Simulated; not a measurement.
# SiH₂F₂ + SiH₄: a complex and its separated parts

The complex below is one end of an elementary step. How strongly is it bound against its free parts?

Program: an electronic-structure code, Gaussian basis. Level of theory: PBE0-D4/def2-TZVP structures, single points in def2-TZVPP, no counterpoise correction. These are calculated values, not measurements.

Levels: SPW92, PBE-D4, BLYP-D4, r2SCAN-D4, B97M-V, PBE0-D4, B3LYP-D4, r2SCAN0-D4, BHLYP-D4, CAM-B3LYP-D4, wB97X-V, wB97M-V, B2PLYP, PBE-QIDH, RPA on PBE, Hartree-Fock, MP2, CCSD, CCSD(T).

Cores are frozen in the correlated methods. B3LYP uses VWN-RPA correlation. B2PLYP carries no dispersion term here.

94 further runs of the same task are left out: 94 set aside as unsound or not needed. Runs told in other sessions of the task aren't counted.

**1. The starting structure**

The complex: 10 atoms, charge 0, spin multiplicity 1.

Atoms are counted from 1 here; the program's logs count them from 0.

Bond lengths: Si1–F3 1.586 Å, Si1–F4 1.588 Å, Si1–H5 1.474 Å, Si1–H7 1.474 Å, Si2–H6 1.488 Å, Si2–H8 1.483 Å, Si2–H9 1.483 Å, Si2–H10 1.485 Å. Angles: F3–Si1–F4 107.5°, F3–Si1–H5 108.4°, F3–Si1–H7 108.4°, F4–Si1–H5 108.6°, F4–Si1–H7 108.6°, H5–Si1–H7 114.9°, H6–Si2–H8 109.3°, H6–Si2–H9 109.2°, H6–Si2–H10 108.5°, H8–Si2–H9 110.3°, H8–Si2–H10 109.8°, H9–Si2–H10 109.7°.

As a file:

```xyz
10
F2H6Si2
Si   -1.24888    1.44158    0.52131
Si    1.29449   -1.44074   -0.49807
F    -2.50454    2.40993    0.55869
F    -1.58398    0.26250   -0.48873
H    -0.09452    2.19479   -0.00123
H     1.18276   -0.38345    0.54326
H    -1.06064    0.87004    1.86699
H     0.23208   -2.45269   -0.28462
H     1.15367   -0.82213   -1.83863
H     2.62948   -2.07991   -0.37907
```

Its parts: SiH₂F₂ holds atoms 1, 3, 4, 5, 7; SiH₄ holds atoms 2, 6, 8, 9, 10. Each part counts its atoms afresh in its own runs.

**2. Relaxing SiH₂F₂ alone**

File relax-a/in.yaml:

```yaml
crystal:
  periodic: [false, false, false]
  atoms:
    - {symbol: Si, position_ang: [-1.248880, 1.441576, 0.521312]}
    - {symbol: F, position_ang: [-2.504545, 2.409927, 0.558687]}
    - {symbol: F, position_ang: [-1.583982, 0.262496, -0.488732]}
    - {symbol: H, position_ang: [-0.094523, 2.194787, -0.001229]}
    - {symbol: H, position_ang: [-1.060642, 0.870040, 1.866992]}
basis:
  gaussian: {orbitals: def2-TZVP}
hamiltonian: {xc: pbe0, dispersion: d4}
relax: {f_tol: 0.005, max_steps: 200}
```

Started as:

```sh
dft run in.yaml --threads 4 --pin off --events-out ev --progress --plain --max-ram 9574MiB
```

Further steps of the session: Relaxing SiH₄ alone; SPW92/def2-TZVPP; PBE-D4/def2-TZVPP; BLYP-D4/def2-TZVPP; r2SCAN-D4/def2-TZVPP; B97M-V/def2-TZVPP; PBE0-D4/def2-TZVPP; B3LYP-D4/def2-TZVPP; r2SCAN0-D4/def2-TZVPP; BHLYP-D4/def2-TZVPP; CAM-B3LYP-D4/def2-TZVPP; wB97X-V/def2-TZVPP; wB97M-V/def2-TZVPP; B2PLYP/def2-TZVPP; PBE-QIDH/def2-TZVPP; RPA on PBE/def2-TZVPP; CCSD(T)/def2-TZVPP; Vibrations of SiH₂F₂; Vibrations of SiH₄.

Before running it: what results should come out? Wanted: complex less parts, CCSD(T)/def2-TZVPP; with zero-point energy; largest T1 diagnostic.

The runs gave:

| quantity | value |
| --- | --- |
| complex less parts, CCSD(T)/def2-TZVPP | -5.2 kJ/mol |
| with zero-point energy | -2.7 kJ/mol |
| largest T1 diagnostic | 0.012 |

**Reading.** At CCSD(T) the complex lies 5.2 kJ/mol below its parts. B97M-V is the best functional here (-1.4 kJ/mol from CCSD(T)); SPW92 is the worst (-6.1 kJ/mol). Mean unsigned error by rung: LDA 6.1, GGA 2.2, meta-GGA 1.4, hybrid 2.1, range-separated hybrid 1.8, double hybrid 2.6 kJ/mol. The double hybrids carry no dispersion term here, unlike the levels marked D4 or V. PBE-D4 gives a relative energy 2.6 kJ/mol too low, an error of 51 % of the reference. No counterpoise was applied, and triple zeta lacks some correlation, so the CCSD(T) reference has a basis error of its own, and close matches with it are partly luck.

Timing: 160 of the runs behind this (inputs of 2 to 10 atoms) needed 0.1 to 87 s of wall time each (median 1.6 s), on 4 threads of Arm Neoverse V1. Among them: BLYP-D4/def2-TZVPP (7 runs, 2 to 10 atoms), 0.1 to 1.6 s each; B3LYP-D4/def2-TZVPP (7 runs, 2 to 10 atoms), 0.1 to 2 s each; PBE0-D4/def2-TZVP relaxation (4 runs, 2 to 8 atoms), 0.15 to 8 s each; r2SCAN0-D4/def2-TZVPP (7 runs, 2 to 10 atoms), 0.35 to 3.5 s each; B97M-V/def2-TZVPP (7 runs, 2 to 10 atoms), 0.2 to 7 s each; PBE0-D4/def2-TZVP (2 runs, 10 atoms), 53 to 60 s each. The times give a sense of scale, and aren't a controlled comparison. The hosts were shared, so the times are rough. The program was a development build.
